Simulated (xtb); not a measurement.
# GFN2-xTB run of C3H11NSi2 (SMILES C=C(C)[SiH2][SiH2]N)

Wanted: an optimisation with harmonic vibrations of C3H11NSi2. 

Program for the calculation: xtb 6.7.1.

6 further runs of the same task are left out: 6 set aside as unsound or not needed.

## 1. The structure to begin with

The species is C3H11NSi2 (17 atoms), meant as a singlet with charge 0. As SMILES, `C=C(C)[SiH2][SiH2]N`. The coordinates come from a GFN2-xTB relaxation. This is one conformer, not always the lowest. The run starts from this shape.

Bond lengths: C1–C2 1.325 Å, C2–C3 1.499 Å, C2–Si4 1.889 Å, Si4–Si5 2.321 Å, Si5–N6 1.730 Å, C1–H7 1.081 Å, C1–H8 1.077 Å, C3–H9 1.090 Å, C3–H10 1.090 Å, C3–H11 1.089 Å, Si4–H12 1.478 Å, Si4–H13 1.473 Å, Si5–H14 1.469 Å, Si5–H15 1.468 Å, N6–H16 1.007 Å, N6–H17 1.007 Å. Some angles: C1–C2–C3 121.2°, C1–C2–Si4 122.7°, C3–C2–Si4 116.1°, C2–Si4–Si5 110.3°, Si4–Si5–N6 115.9°, C2–C1–H7 122.5°, C2–C1–H8 121.7°, C2–C3–H9 110.2°, C2–C3–H10 110.1°, C2–C3–H11 111.6°.

## 2. An optimisation with harmonic vibrations at GFN2-xTB

The input, input.xyz:

```xyz
17

C      1.740460    -0.073790    -1.981660
C      1.292210    -0.358000    -0.767580
C      1.467680    -1.723410    -0.175650
Si     0.362790     0.896580     0.296280
Si    -1.843150     0.234030     0.579450
N     -2.826950     1.278920     1.544970
H      2.253090    -0.800770    -2.595900
H      1.620200     0.905060    -2.415500
H      0.496720    -2.160840     0.057250
H      2.029880    -1.657880     0.755350
H      1.996620    -2.389910    -0.855230
H      1.103820     1.000800     1.570420
H      0.521540     2.217070    -0.337840
H     -1.960420    -1.052470     1.279730
H     -2.580240     0.152400    -0.687410
H     -3.028160     2.203100     1.198900
H     -2.646080     1.329110     2.534410
```

Run with:

```
$ xtb input.xyz --ohess vtight > run.log
```

The program printed:

```text
* xtb version 6.7.1
[...]
          :  # basis functions                  47          :
[...]
          :  # electrons                        36          :
[...]
          :  Hamiltonian                  GFN2-xTB          :
[...]
          :  net charge                          0          :
          :  unpaired electrons                  0          :
[...]
   *** convergence criteria satisfied after 13 iterations ***
[...]
   *** GEOMETRY OPTIMIZATION CONVERGED AFTER 62 ITERATIONS ***
[...]
   *** convergence criteria satisfied after 3 iterations ***
[...]
         ::                     SUMMARY                     ::
         :::::::::::::::::::::::::::::::::::::::::::::::::::::
         :: total energy             -18.376133755665 Eh    ::
         :: gradient norm              0.000025163462 Eh/a0 ::
         :: HOMO-LUMO gap              3.723068469622 eV    ::
         ::.................................................::
         :: SCC energy               -18.638881434157 Eh    ::
         :: -> isotropic ES            0.033494269044 Eh    ::
         :: -> anisotropic ES          0.006129507948 Eh    ::
         :: -> anisotropic XC          0.011364117312 Eh    ::
         :: -> dispersion             -0.011977536279 Eh    ::
         :: repulsion energy           0.262747678491 Eh    ::
         :: add. restraining           0.000000000000 Eh    ::
         :: total charge               0.000000000000 e     ::
         :::::::::::::::::::::::::::::::::::::::::::::::::::::
[...]
        18        2.0000           -0.3503148              -9.5325 (HOMO)
        19                         -0.2134946              -5.8095 (LUMO)
[...]
     #   Z          covCN         q      C6AA      α(0)
     1   6          2.860    -0.096    30.399     9.037
     2   6          2.834    -0.103    30.591     9.064
     3   6          3.770    -0.104    22.514     6.762
     4  14          3.679     0.369   100.594    19.216
     5  14          3.595     0.398   100.745    19.283
     6   7          2.541    -0.426    31.143     8.288
     7   1          0.926     0.022     2.702     2.571
     8   1          0.926     0.017     2.773     2.604
     9   1          0.924     0.027     2.623     2.533
    10   1          0.925     0.032     2.552     2.498
    11   1          0.925     0.035     2.515     2.480
    12   1          0.914    -0.112     5.998     3.831
    13   1          0.915    -0.117     6.213     3.899
    14   1          0.917    -0.114     6.065     3.852
[...]
     #   Z sym  total        # sym  WBO       # sym  WBO       # sym  WBO
 ---------------------------------------------------------------------------
     1   6      3.990 --     2      1.950     8      0.981     7      0.971
     2   6      3.961 --     1      1.950     3      1.041     4      0.885
     3   6      3.997 --     2      1.041    11      0.982    10      0.977
                             9      0.976
     4  14      3.616 --    12      0.890    13      0.890     2      0.885
                             5      0.812
     5  14      3.832 --     6      1.132    14      0.887    15      0.887
                             4      0.812
     6   7      3.165 --     5      1.132    16      0.973    17      0.973
     7   1      0.998 --     1      0.971
     8   1      1.000 --     1      0.981
     9   1      0.999 --     3      0.976
    10   1      0.999 --     3      0.977
[...]
molecular dipole:
                 x           y           z       tot (Debye)
 q only:       -0.182       0.247       0.334
   full:       -0.019       0.257       0.253       0.917
molecular quadrupole (traceless):
[...]
 projected vibrational frequencies (cm⁻¹)
eigval :       -0.00    -0.00    -0.00    -0.00     0.00     0.00
eigval :       17.09    33.94    80.00   140.14   161.58   169.91
eigval :      246.89   347.64   358.18   381.62   454.59   455.51
eigval :      546.40   582.37   617.17   637.81   668.25   693.99
eigval :      738.33   775.88   816.71   823.46   884.08   904.25
eigval :      965.92  1011.88  1039.56  1218.58  1400.90  1427.17
eigval :     1486.27  1492.14  1537.61  1685.96  2125.45  2158.63
eigval :     2187.78  2201.03  2991.96  3007.40  3015.45  3055.36
[...]
         ::                  THERMODYNAMIC                  ::
         :::::::::::::::::::::::::::::::::::::::::::::::::::::
         :: total free energy         -18.285113775257 Eh   ::
         ::.................................................::
         :: total energy              -18.376133755663 Eh   ::
         :: zero point energy           0.126744520832 Eh   ::
         :: G(RRHO) w/o ZPVE           -0.035724540427 Eh   ::
         :: G(RRHO) contrib.            0.091019980405 Eh   ::
         :::::::::::::::::::::::::::::::::::::::::::::::::::::
[...]
          | TOTAL ENERGY              -18.376133755663 Eh   |
          | TOTAL ENTHALPY            -18.237626401537 Eh   |
          | TOTAL FREE ENERGY         -18.285113775257 Eh   |
          | GRADIENT NORM               0.000025166695 Eh/α |
[...]
```

Standard error:

```text
normal termination of xtb
```

Run time: 2 s. Hardware: 1 thread of Arm Neoverse N1, shared host.

## 3. What came out

Level: GFN2-xTB.

| quantity | value |
| --- | --- |
| total energy at the end | -18.37613 Eh |
| dipole moment | 0.92 D |
| HOMO energy | -9.53 eV |
| LUMO energy | -5.81 eV |
| HOMO–LUMO gap | 3.72 eV |
| dispersion energy | -31.45 kJ/mol |
| mean polarisability (D4 model) | 103.5 bohr³ |
| lowest harmonic wavenumber | 17 cm⁻¹ |
| highest harmonic wavenumber | 3508 cm⁻¹ |
| zero-point energy | 332.8 kJ/mol |

In words: At the final geometry: Bond lengths: C1–C2 1.325 Å, C2–C3 1.499 Å, C2–Si4 1.890 Å, Si4–Si5 2.320 Å, Si5–N6 1.730 Å, C1–H7 1.081 Å, C1–H8 1.077 Å, C3–H9 1.090 Å, C3–H10 1.090 Å, C3–H11 1.089 Å, Si4–H12 1.478 Å, Si4–H13 1.474 Å, Si5–H14 1.469 Å, Si5–H15 1.468 Å, N6–H16 1.007 Å, N6–H17 1.007 Å. Some angles: C1–C2–C3 121.2°, C1–C2–Si4 122.7°, C3–C2–Si4 116.1°, C2–Si4–Si5 110.6°, Si4–Si5–N6 115.7°, C2–C1–H7 122.5°, C2–C1–H8 121.7°, C2–C3–H9 110.2°, C2–C3–H10 110.1°, C2–C3–H11 111.6°. All 45 modes are real, though the softest (17 cm⁻¹) is within numerical noise. Mulliken charges run from -0.43 on N6 to +0.40 on Si5.
